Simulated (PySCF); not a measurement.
# C12H12Er (Er(C6H6)23+): the cost of one run

Program: PySCF 2.14.0. Level of theory: BP86, Er lcecp-1-SVP with ECP57, C def2-SVP, H def2-SVP; scalar-relativistic core potentials, no spin–orbit coupling. These are calculated values, not measurements.

4 further runs of the same task are left out: 2 for a known fault of the program, 2 that didn't finish. Runs told in other sessions of the task aren't counted.

## Step 1: Where the work starts

25 atoms, charge 3, spin multiplicity 1.

Bond lengths: Er1–C2 2.543 Å, Er1–C3 2.543 Å, Er1–C4 2.542 Å, Er1–C5 2.543 Å, Er1–C6 2.543 Å, Er1–C7 2.542 Å, Er1–C14 2.543 Å, Er1–C15 2.543 Å, Er1–C16 2.542 Å, Er1–C17 2.543 Å, Er1–C18 2.543 Å, Er1–C19 2.542 Å, C2–C3 1.410 Å, C2–C7 1.410 Å, C2–H8 1.091 Å, C3–C4 1.410 Å, C3–H9 1.091 Å, C4–C5 1.410 Å and more. Angles: C2–Er1–C3 32.2°, C2–Er1–C4 57.4°, C2–Er1–C5 67.4°, C2–Er1–C6 57.4°, C2–Er1–C7 32.2°, C2–Er1–C14 115.2°, C2–Er1–C15 133.8°, C2–Er1–C16 163.5°, C2–Er1–C17 163.5°, C2–Er1–C18 133.8°, C2–Er1–C19 115.2°, C3–Er1–C4 32.2°, C3–Er1–C5 57.4°, C3–Er1–C6 67.4°, C3–Er1–C7 57.4°, C3–Er1–C14 133.8°, C3–Er1–C15 163.5°, C3–Er1–C16 163.5° and more.

Geometry (Å):

```tsv
atom	x (Å)	y (Å)	z (Å)
Er1	0.00000	0.00000	0.00000
C2	1.36200	0.36490	2.11570
C3	0.36490	1.36200	2.11570
C4	-0.99700	0.99700	2.11570
C5	-1.36200	-0.36490	2.11570
C6	-0.36490	-1.36200	2.11570
C7	0.99700	-0.99700	2.11570
H8	2.41480	0.64700	2.16570
H9	0.64700	2.41480	2.16570
H10	-1.76780	1.76780	2.16570
H11	-2.41480	-0.64700	2.16570
H12	-0.64700	-2.41480	2.16570
H13	1.76780	-1.76780	2.16570
C14	1.36200	-0.36490	-2.11570
C15	0.36490	-1.36200	-2.11570
C16	-0.99700	-0.99700	-2.11570
C17	-1.36200	0.36490	-2.11570
C18	-0.36490	1.36200	-2.11570
C19	0.99700	0.99700	-2.11570
H20	2.41480	-0.64700	-2.16570
H21	0.64700	-2.41480	-2.16570
H22	-1.76780	-1.76780	-2.16570
H23	-2.41480	0.64700	-2.16570
H24	-0.64700	2.41480	-2.16570
H25	1.76780	1.76780	-2.16570
```

Formal oxidation states: Er +3. Each metal's 11 4f electrons lie in its core potential, so multiplicities, spins and levels count the valence alone.

## Step 2: SCF at the start, singlet

run.py (the lines that set the calculation)

```python
mol = gto.M(atom='''
Er     0.00000     0.00000     0.00000
C      1.36200     0.36490     2.11570
C      0.36490     1.36200     2.11570
C     -0.99700     0.99700     2.11570
C     -1.36200    -0.36490     2.11570
C     -0.36490    -1.36200     2.11570
C      0.99700    -0.99700     2.11570
H      2.41480     0.64700     2.16570
H      0.64700     2.41480     2.16570
H     -1.76780     1.76780     2.16570
H     -2.41480    -0.64700     2.16570
H     -0.64700    -2.41480     2.16570
H      1.76780    -1.76780     2.16570
C      1.36200    -0.36490    -2.11570
C      0.36490    -1.36200    -2.11570
C     -0.99700    -0.99700    -2.11570
C     -1.36200     0.36490    -2.11570
C     -0.36490     1.36200    -2.11570
C      0.99700     0.99700    -2.11570
H      2.41480    -0.64700    -2.16570
H      0.64700    -2.41480    -2.16570
H     -1.76780    -1.76780    -2.16570
H     -2.41480     0.64700    -2.16570
H     -0.64700     2.41480    -2.16570
H      1.76780     1.76780    -2.16570''',
    basis={'Er': 'lcecp-1-SVP', 'C': 'def2-SVP', 'H': 'def2-SVP'},
    ecp={'Er': 'lcecp-1-SVP'},
    charge=3, spin=0)
mf = dft.RKS(mol, xc='B88,P86')
mf.grids.atom_grid = (50, 194)  # f atoms: unpruned, at least (60, 302)
mf = mf.density_fit()  # fitting sets: Er AutoAux, C def2-universal-JKFIT, H def2-universal-JKFIT
mf.conv_tol = 1e-08; mf.max_cycle = 55
mf.kernel(dm0)  # dm0: free metal ions and neutral atoms
```

Command:

```bash
$ OMP_NUM_THREADS=8 python run.py
```

What time and memory should one allow on 8 threads of Arm Neoverse V1, shared host?

About 22 s, with a peak of 1.8 GiB.
